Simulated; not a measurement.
# ThSO (PbFCl type): an atom of O hops into a vacancy

One O atom is taken out of a 2×1×1 supercell of ThSO (PbFCl type). How high is the barrier for its neighbour O3, 2.81 Å away, to move into the hole?

Method: DFT PBE, scalar-relativistic, plane waves, PAW.

### 1 The structure to begin with

The cell holds 11 atoms (O3S4Th4): a = 7.956 Å, b = 3.978 Å, c = 6.787 Å, α = 90.00°, β = 90.00°, γ = 90.00°.

The empty site lies at (-1.99, 1.99, 6.79) Å, and O3 starts at (0.00, 0.00, 6.79) Å.

Structure file:

```xyz
11
Lattice="7.9562 0.0000 0.0000 0.0000 3.9781 0.0000 0.0000 0.0000 6.7867" Properties=species:S:1:pos:R:3 pbc="T T T"
Th    1.9891    0.0000    1.3562
Th    0.0000    1.9891    5.4304
O     0.0000    0.0000    6.7867
O     1.9891    1.9891    6.7867
S     1.9891    0.0000    4.3300
S     0.0000    1.9891    2.4566
Th    5.9672    0.0000    1.3562
Th    3.9781    1.9891    5.4304
O     3.9781    0.0000    6.7867
S     5.9672    0.0000    4.3300
S     3.9781    1.9891    2.4566
```

It repeats 2×1×1 times the cell relaxed before (17.900 Å³/atom at 0.00 GPa).

### 2 The supercell without the vacancy, for reference

File input.yaml:

```yaml
crystal:
  lattice:
    - [7.9562307608, 0.0, 0.0]
    - [0.0, 3.9781153804, 0.0]
    - [0.0, 0.0, 6.7866511853]
  atoms:
    - { symbol: Th, position: [0.25, 0.0, 0.1998361466] }
    - { symbol: Th, position: [0.0, 0.5, 0.8001638534] }
    - { symbol: O, position: [0.0, 0.0, 1.0] }
    - { symbol: O, position: [0.25, 0.5, 1.0] }
    - { symbol: S, position: [0.25, 0.0, 0.6380235655] }
    - { symbol: S, position: [0.0, 0.5, 0.3619764345] }
    - { symbol: Th, position: [0.75, 0.0, 0.1998361466] }
    - { symbol: Th, position: [0.5, 0.5, 0.8001638534] }
    - { symbol: O, position: [0.5, 0.0, 1.0] }
    - { symbol: O, position: [0.75, 0.5, 1.0] }
    - { symbol: S, position: [0.75, 0.0, 0.6380235655] }
    - { symbol: S, position: [0.5, 0.5, 0.3619764345] }
basis:
  ecutwfc: 420
  ecutrho_ratio: 4
kpoints:
  mp_grid: { grid: [2, 4, 2] }
hamiltonian:
  xc: pbe
scf:
  occupations: { method: gaussian, width: 0.05 }
output:
  forces: true
  stress: true
  eigenvalues: true
```

Launch:

```
$ dft run input.yaml --threads 8 --pin off --max-ram 12288MiB --backend cpu --events-out ev --progress --plain --runs-dir out
```

The program printed, shortened:

```text
Warning: RAYON_NUM_THREADS=8 ignored (pool sized by the plan → 8); use --threads N
[...]
Pseudopotentials: kind: paw
Pseudopotential: Th, paw, valence charge 12, recommended cutoff 420 eV (normal), Th.paw
Pseudopotential: O, paw, valence charge 6, recommended cutoff 420 eV (normal), O.paw
Pseudopotential: S, paw, valence charge 6, recommended cutoff 420 eV (normal), S.paw
Functional definition: PBE
[...]
Crystal: 12 atoms, lattice volume = 214.803 Å³
Basis set: ecut = 420 eV, 4213 PW (Γ), exchange–correlation on 108×54×96 points (8 copies of the dense FFT grid, shifted against one another)
Bands: 60, of which v1, the nominal top of the filled ones, is band 48 counted from 1 (47 counted from 0)
Symmetry: 16 space group operations
Space group: P4/nmm (ITA 129), of the structure as read, at distance tolerance 6.0e-5 Å
k-points: 12 of 16
[...]
SCF iter   1: F=—  HF=-58839.107729 eV  |F-HF|=—  |Δ(HF+E_count)|=         —  Δρ=4.52e-3  dr2=1.23e-2  ethr=1.77e-3  ⟨swp⟩=6.0  Hψ=3106  notcnv=0  defer=1
[...]
SCF iter   6: F=-58839.128821 eV  HF=-58839.128821 eV  |F-HF|=1.15e-9  |Δ(HF+E_count)|=   2.00e-7  Δρ=5.77e-6  dr2=5.95e-8  ethr=1.04e-10  ⟨swp⟩=12.9  Hψ=3922  notcnv=0
[...]
SCF converged after 6 iterations
Free energy (F): -58839.128821 eV
[...]
E sigma→0 (E₀):  -58839.128821 eV
Fermi energy:    12.686804 eV
[...]
--- Forces (eV/Å), atoms counted from 1 ---
  atom   1  Th     0.00000000     0.00000000    -0.00386626
  atom   2  Th    -0.00000000     0.00000000     0.00386626
  atom   3  O      0.00000000     0.00000000     0.00000032
  atom   4  O     -0.00000000     0.00000000    -0.00000032
  atom   5  S     -0.00000000    -0.00000000    -0.00182761
  atom   6  S      0.00000000    -0.00000000     0.00182761
  atom   7  Th     0.00000000     0.00000000    -0.00386626
  atom   8  Th    -0.00000000    -0.00000000     0.00386626
[...]
--- Stress (GPa, compression-positive) ---
        0.002394      -0.000000      -0.000000
       -0.000000       0.002404      -0.000000
       -0.000000      -0.000000       0.067898
  P = ⅓ Tr σ = 0.0242 GPa (0.242 kbar)
--- Band table (eV; the first three rows and the last of 12) ---
[...]
```

It took 1.5 s on 8 threads of Arm Neoverse V2, shared host; peak memory 1 GiB.

This gives: volume 17.900 Å³/atom, pressure 0.02 GPa, gap on the mesh 1.12 eV.

### 3 Relaxing the first end

input.yaml, as its differences from that of step 2:

```diff
@@ -15,3 +15,2 @@
     - { symbol: O, position: [0.5, 0.0, 1.0] }
-    - { symbol: O, position: [0.75, 0.5, 1.0] }
     - { symbol: S, position: [0.75, 0.0, 0.6380235655] }
@@ -31 +30,4 @@
   eigenvalues: true
+relax:
+  f_tol: 0.03
+  max_steps: 30
```

Launch:

```
$ dft run input.yaml --threads 8 --pin off --max-ram 12288MiB --backend cpu --events-out ev --progress --plain --runs-dir out
```

The program printed, shortened:

```text
Warning: output.stress: scf.convergence.dr2_threshold = 1e-7 eV (the SCF's general default) is looser than the 1.1e-9 eV advised for a printed stress (1e-10 eV for each atom of the cell: 11). What an SCF threshold leaves in a stress goes as its square root, and in the free energy as the [...]
Warning: RAYON_NUM_THREADS=8 ignored (pool sized by the plan → 8); use --threads N
[...]
[... 5 set-up lines as earlier in the session ...]
[...]
Crystal: 11 atoms, lattice volume = 214.803 Å³
Basis set: ecut = 420 eV, 4213 PW (Γ), exchange–correlation on 108×54×96 points (8 copies of the dense FFT grid, shifted against one another)
Bands: 56, of which v1, the nominal top of the filled ones, is band 45 counted from 1 (44 counted from 0)
Symmetry: 4 space group operations
Space group: Pmm2 (ITA 25), of the structure as read, at distance tolerance 6.0e-5 Å
k-points: 12 of 16
[...]
SCF iter   1: F=—  HF=-58268.146255 eV  |F-HF|=—  |Δ(HF+E_count)|=         —  Δρ=7.40e-3  dr2=2.37e-1  ethr=1.77e-3  ⟨swp⟩=6.0  Hψ=3001  notcnv=0
[...]
relax step   1: F+E_penalty+E_count = -58268.12653714 eV  Δ(F+E_penalty+E_count) = +0.000e0 eV  max|allowed force component| = 7.980e-1 eV/Å  Δτ_max = 0.0000 Å  (7 SCF iters, dr2 threshold 2.25e-5 eV, accepted)
[...]
relax step   2: F+E_penalty+E_count = -58268.06342034 eV  Δ(F+E_penalty+E_count) = +6.312e-2 eV  max|allowed force component| = 1.422e0 eV/Å  Δτ_max = 0.1945 Å  (8 SCF iters, dr2 threshold 3.98e-5 eV, rejected (line search))
[...]
relax step   3: F+E_penalty+E_count = -58268.30273685 eV  Δ(F+E_penalty+E_count) = -1.762e-1 eV  max|allowed force component| = 1.713e-1 eV/Å  Δτ_max = 0.0948 Å  (9 SCF iters, accepted)
SCF iter   1: F=—  HF=-58268.308480 eV  |F-HF|=—  |Δ(HF+E_count)|=         —  Δρ=1.09e-3  dr2=3.22e-3  ethr=3.16e-4  ⟨swp⟩=4.1  Hψ=1244  notcnv=0  defer=61
[...]
```

### 4 The log goes on: one O removed, atoms relaxed

Output, continued:

```text
SCF iter   2: F=—  HF=-58268.308451 eV  |F-HF|=—  |Δ(HF+E_count)|=   2.85e-5  Δρ=6.43e-4  dr2=1.30e-3  ethr=3.58e-6  ⟨swp⟩=1.9  Hψ=924  notcnv=0  defer=61
SCF iter   3: F=—  HF=-58268.308293 eV  |F-HF|=—  |Δ(HF+E_count)|=   1.58e-4  Δρ=1.18e-4  dr2=4.99e-5  ethr=1.44e-6  ⟨swp⟩=2.0  Hψ=886  notcnv=0  defer=61
SCF iter   4: F=—  HF=-58268.308293 eV  |F-HF|=—  |Δ(HF+E_count)|=   5.59e-7  Δρ=9.91e-5  dr2=2.18e-5  ethr=5.55e-8  ⟨swp⟩=2.0  Hψ=1104  notcnv=0  defer=61
SCF iter   5: F=—  HF=-58268.308289 eV  |F-HF|=—  |Δ(HF+E_count)|=   3.80e-6  Δρ=2.44e-5  dr2=3.53e-6  ethr=2.42e-8  ⟨swp⟩=2.0  Hψ=1092  notcnv=0  defer=61
SCF iter   6: F=-58268.308288 eV  HF=-58268.308289 eV  |F-HF|=2.89e-7  |Δ(HF+E_count)|=   4.05e-7  Δρ=9.09e-6  dr2=4.98e-7  ethr=2.04e-9  ⟨swp⟩=15.5  Hψ=3250  notcnv=0
SCF 4 converged in 6 iterations: F = -58268.308288 eV  dr2 = 4.98e-7
relax step   4: F+E_penalty+E_count = -58268.30828839 eV  Δ(F+E_penalty+E_count) = -5.552e-3 eV  max|allowed force component| = 2.328e-2 eV/Å  Δτ_max = 0.0309 Å  (6 SCF iters, dr2 threshold 1.83e-6 eV, accepted)
iter 1 solved again at ethr=5.59e-10 eV; its pass at ethr=3.10e-3 eV (dr2=5.03e-7 eV) is discarded
SCF iter   1: F=—  HF=-58268.308383 eV  |F-HF|=—  |Δ(HF+E_count)|=         —  Δρ=9.20e-6  dr2=5.02e-7  ethr=5.59e-10  ⟨swp⟩=1.0  Hψ=1656  notcnv=0
preconditioner: auto → Kerker (q_TF=auto, 2.360 Å⁻¹)  [metal: Δε(μ)=0.033 eV  Ē_g=11.635 eV  σ=0.050 eV  W_gap=0.34  n_scr=42 (ndim 8)  ℏωp=22.9 eV  f_vac=0.000  D(μ)=3.93/eV (n_scr^D=16)]
SCF iter   2: F=—  HF=-58268.308289 eV  |F-HF|=—  |Δ(HF+E_count)|=   9.42e-5  Δρ=6.14e-6  dr2=3.11e-7  ethr=5.58e-10  ⟨swp⟩=3.0  Hψ=1138  notcnv=0
SCF iter   3: F=-58268.308289 eV  HF=-58268.308289 eV  |F-HF|=4.80e-8  |Δ(HF+E_count)|=   2.53e-8  Δρ=4.49e-6  dr2=6.19e-8  ethr=1.11e-10  ⟨swp⟩=3.0  Hψ=2534  notcnv=0
SCF 5 converged in 3 iterations: F = -58268.308289 eV  dr2 = 6.19e-8
relax step   5: F+E_penalty+E_count = -58268.30828858 eV  Δ(F+E_penalty+E_count) = -1.984e-7 eV  max|allowed force component| = 2.320e-2 eV/Å  Δτ_max = 0.0000 Å  (3 SCF iters, accepted)
SCF converged after 3 iterations
Free energy (F): -58268.308289 eV
Harris-Foulkes:  -58268.308289 eV  (|F-HF|=4.80e-8)
Internal energy: -58268.303379 eV  (E = F + TS)
E sigma→0 (E₀):  -58268.305834 eV
Entropy (-TS):   -0.004910 eV (-0.446 meV/atom)
Fermi energy:    13.412671 eV
--- Per-component energies (eV) ---
  E_band       = 44.753117
  E_kinetic    = 1861.205406
  E_local      = -3087.176690  (includes V_loc(G=0)·N_el)
  E_nonlocal   = 889.140406
  E_hartree    = 1021.895397
  E_xc         = -2171.355523
  E_vxc        = -1350.031296  (∫ρ·V_xc dr)
  E_paw        = -51068.888720  (= ΣΔE_a)
  E_vpaw       = -312.183007  (= ΣTr[D̂ρ^β])
  E_aug_tail   = 0.007317  (compensation charges beyond the density's cutoff)
  E_ewald      = -5713.130972
  E_smearing   = -0.004910  (= −TS)
  E_closure    = -0.000000  (closes the sum)
  Σ components = -58268.308289   (vs F -58268.308289, Δ=0.00e0)
--- Forces (eV/Å), atoms counted from 1 ---
  atom   1  Th     0.00000000     0.00000000     0.00971112
  atom   2  Th     0.00024745     0.00000000    -0.02005887
  atom   3  O      0.01893867     0.00000000    -0.01024681
  atom   4  O      0.00000000     0.00000000     0.02118548
  atom   5  S      0.00000000     0.00000000     0.00828755
  atom   6  S     -0.02320138     0.00000000     0.00357392
  atom   7  Th     0.00000000     0.00000000     0.00273081
  atom   8  Th    -0.00024745     0.00000000    -0.02005887
  atom   9  O     -0.01893867     0.00000000    -0.01024681
  atom  10  S      0.00000000     0.00000000     0.01153557
  atom  11  S      0.02320138     0.00000000     0.00357392
  max |Σ_I F_I| component: 1.30e-5 eV/Å
--- Stress (GPa, compression-positive) ---
       -2.215366       0.000000      -0.000000
        0.000000      -2.165708       0.000000
       -0.000000       0.000000      -1.951939
  P = ⅓ Tr σ = -2.1110 GPa (-21.110 kbar)
--- Band table (eV; the first three rows and the last of 12) ---
  k-point 0: bands = ["-26.7326", "-26.6651", "-26.6571", "-26.5931", "-7.9513", "-7.5625", "-6.7729", "-4.8579", "-4.8387", "-4.7378", "-4.6611", "-4.4703", "-4.4526", "-4.4419", "-4.3545", "-4.2425", "-4.2297", "-3.3305", "-3.2431", "0.2101", "0.4002", "0.8201", "0.8262", "7.0284", "7.2407", "7.2767", "7.3765", "7.4721", "7.8502", "8.0941", "8.3058", "8.4200", "8.7202", "8.8526", "9.5629", "9.6042", "9.6485", "9.8556", "9.8829", "10.1941", "10.2637", "11.2500", "11.3102", "11.3990", "12.2380", "13.4965", "13.9590", "14.4526", "14.6096", "14.8282", "14.8955", "14.9307", "14.9567", "15.0885", "15.2012", "15.2196"]
  k-point 1: bands = ["-26.7305", "-26.6665", "-26.6571", "-26.5938", "-7.9430", "-7.5935", "-6.7802", "-4.7991", "-4.7204", "-4.6978", "-4.6228", "-4.6026", "-4.4700", "-4.4526", "-4.3797", "-4.3307", "-4.2514", "-3.4664", "-2.9909", "0.0229", "0.5275", "0.8948", "0.9483", "6.7940", "7.1944", "7.3618", "7.3853", "7.4207", "7.5313", "7.7442", "8.0892", "8.1533", "8.7667", "9.0548", "9.5709", "9.7315", "9.8584", "10.0216", "10.2157", "10.2528", "10.4725", "10.5427", "11.0169", "11.0233", "13.0184", "13.2227", "14.3312", "14.5721", "14.6586", "14.6969", "14.7945", "14.8906", "14.9229", "14.9826", "15.1743", "15.1777"]
  k-point 2: bands = ["-26.7105", "-26.6581", "-26.6437", "-26.5840", "-7.9870", "-7.6624", "-7.1652", "-5.0735", "-4.9106", "-4.8464", "-4.7921", "-4.7648", "-4.6137", "-4.5641", "-4.4639", "-4.3472", "-3.6442", "-2.9106", "-2.8799", "0.3382", "0.5198", "0.5256", "0.7297", "7.0917", "7.3324", "7.4064", "7.5292", "7.7068", "7.9655", "8.0708", "8.4695", "8.5088", "8.7014", "8.9059", "9.2609", "9.5548", "9.5674", "9.9426", "10.1822", "10.2392", "10.2567", "10.4562", "10.6192", "11.0308", "12.8739", "13.9425", "14.2996", "14.4890", "14.7550", "14.8355", "14.8584", "14.9976", "15.0078", "15.0267", "15.0778", "15.1242"]
  k-point 11: bands = ["-26.6828", "-26.6465", "-26.6388", "-26.5765", "-8.0332", "-7.6897", "-7.6584", "-5.1184", "-4.9306", "-4.8880", "-4.8754", "-4.7757", "-4.6991", "-4.6412", "-4.5860", "-4.5027", "-3.0245", "-2.9426", "-2.9422", "0.5960", "0.6455", "0.6565", "0.6676", "6.5334", "6.5888", "7.1047", "7.2146", "8.0541", "8.1976", "8.2756", "8.3945", "8.7367", "8.9229", "9.1467", "9.1717", "9.3573", "10.0413", "10.1276", "10.1807", "10.2217", "10.2669", "10.3494", "10.4151", "10.5153", "13.0729", "14.5289", "14.5889", "14.6921", "14.7935", "14.9175", "14.9201", "14.9435", "14.9804", "15.0279", "15.0503", "15.0732"]
--- Relaxed structure (5 steps of the walk, 4 accepted, 0 SCFs on fresh bases) ---
  F+E_penalty+E_count = -58268.30828858 eV   max|allowed force component| = 2.320e-2 eV/Å
  atoms:
    - { symbol: Th, position: [0.25, 0.0, 0.19663111023360255] }
    - { symbol: Th, position: [0.003055022995954773, 0.5, 0.7952920442747609] }
    - { symbol: O, position: [-0.005972618681976744, 0.0, 1.0004052944797908] }
    - { symbol: O, position: [0.25, 0.5, 0.9977952242387721] }
    - { symbol: S, position: [0.25, 0.0, 0.6354554453325583] }
    - { symbol: S, position: [-0.004461444383762938, 0.5, 0.35378618127714545] }
    - { symbol: Th, position: [0.75, 0.0, 0.21460978755249877] }
    - { symbol: Th, position: [0.4969449770040452, 0.5, 0.7952920442747609] }
    - { symbol: O, position: [0.5059726186819767, 0.0, 1.0004052944797908] }
    - { symbol: S, position: [0.75, 0.0, 0.6565413925791747] }
    - { symbol: S, position: [0.504461444383763, 0.5, 0.35378618127714545] }
```

Run time: 7.8 s. Hardware: 8 threads of Arm Neoverse V2, shared host; peak memory 0.75 GiB.

The steps of the relaxation:

```tsv
step	energy from step 1 (eV/cell)	largest force component (eV/Å)
1	0.0000	0.7980
2x	0.0631	1.4221
3	-0.1762	0.1713
4	-0.1818	0.0233
5	-0.1818	0.0232
```

Step 1 is the start. Step 5 solves the same geometry again. 1 step was tried and not accepted (marked x).

The atom that moved most is S10, by 0.13 Å.

### 5 Relaxing the second end

O3 now sits on the site that was empty.

input.yaml, as its differences from that of step 3:

```diff
@@ -8,3 +8,3 @@
     - { symbol: Th, position: [0.0, 0.5, 0.8001638534] }
-    - { symbol: O, position: [0.0, 0.0, 1.0] }
+    - { symbol: O, position: [-0.25, 0.5, 1.0] }
     - { symbol: O, position: [0.25, 0.5, 1.0] }
```

Launch:

```
$ dft run input.yaml --threads 8 --pin off --max-ram 12288MiB --backend cpu --events-out ev --progress --plain --runs-dir out
```

The program printed, shortened:

```text
Warning: output.stress: scf.convergence.dr2_threshold = 1e-7 eV (the SCF's general default) is looser than the 1.1e-9 eV advised for a printed stress (1e-10 eV for each atom of the cell: 11). What an SCF threshold leaves in a stress goes as its square root, and in the free energy as the [...]
Warning: RAYON_NUM_THREADS=8 ignored (pool sized by the plan → 8); use --threads N
[...]
[... 5 set-up lines as earlier in the session ...]
[...]
Crystal: 11 atoms, lattice volume = 214.803 Å³
Basis set: ecut = 420 eV, 4213 PW (Γ), exchange–correlation on 108×54×96 points (8 copies of the dense FFT grid, shifted against one another)
Bands: 56, of which v1, the nominal top of the filled ones, is band 45 counted from 1 (44 counted from 0)
[... 2 set-up lines as earlier in the session ...]
k-points: 12 of 16
[...]
SCF iter   1: F=—  HF=-58268.146224 eV  |F-HF|=—  |Δ(HF+E_count)|=         —  Δρ=7.40e-3  dr2=2.37e-1  ethr=1.77e-3  ⟨swp⟩=6.2  Hψ=3013  notcnv=0
[...]
relax step   1: F+E_penalty+E_count = -58268.12653734 eV  Δ(F+E_penalty+E_count) = +0.000e0 eV  max|allowed force component| = 7.980e-1 eV/Å  Δτ_max = 0.0000 Å  (7 SCF iters, dr2 threshold 2.25e-5 eV, accepted)
[...]
relax step   2: F+E_penalty+E_count = -58268.06344563 eV  Δ(F+E_penalty+E_count) = +6.309e-2 eV  max|allowed force component| = 1.422e0 eV/Å  Δτ_max = 0.1945 Å  (8 SCF iters, dr2 threshold 3.98e-5 eV, rejected (line search))
[...]
relax step   3: F+E_penalty+E_count = -58268.30273718 eV  Δ(F+E_penalty+E_count) = -1.762e-1 eV  max|allowed force component| = 1.713e-1 eV/Å  Δτ_max = 0.0948 Å  (9 SCF iters, accepted)
SCF iter   1: F=—  HF=-58268.308415 eV  |F-HF|=—  |Δ(HF+E_count)|=         —  Δρ=1.09e-3  dr2=3.23e-3  ethr=3.16e-4  ⟨swp⟩=4.1  Hψ=1247  notcnv=0  defer=61
[...]
```

(Part 1 of 2 ends here.)
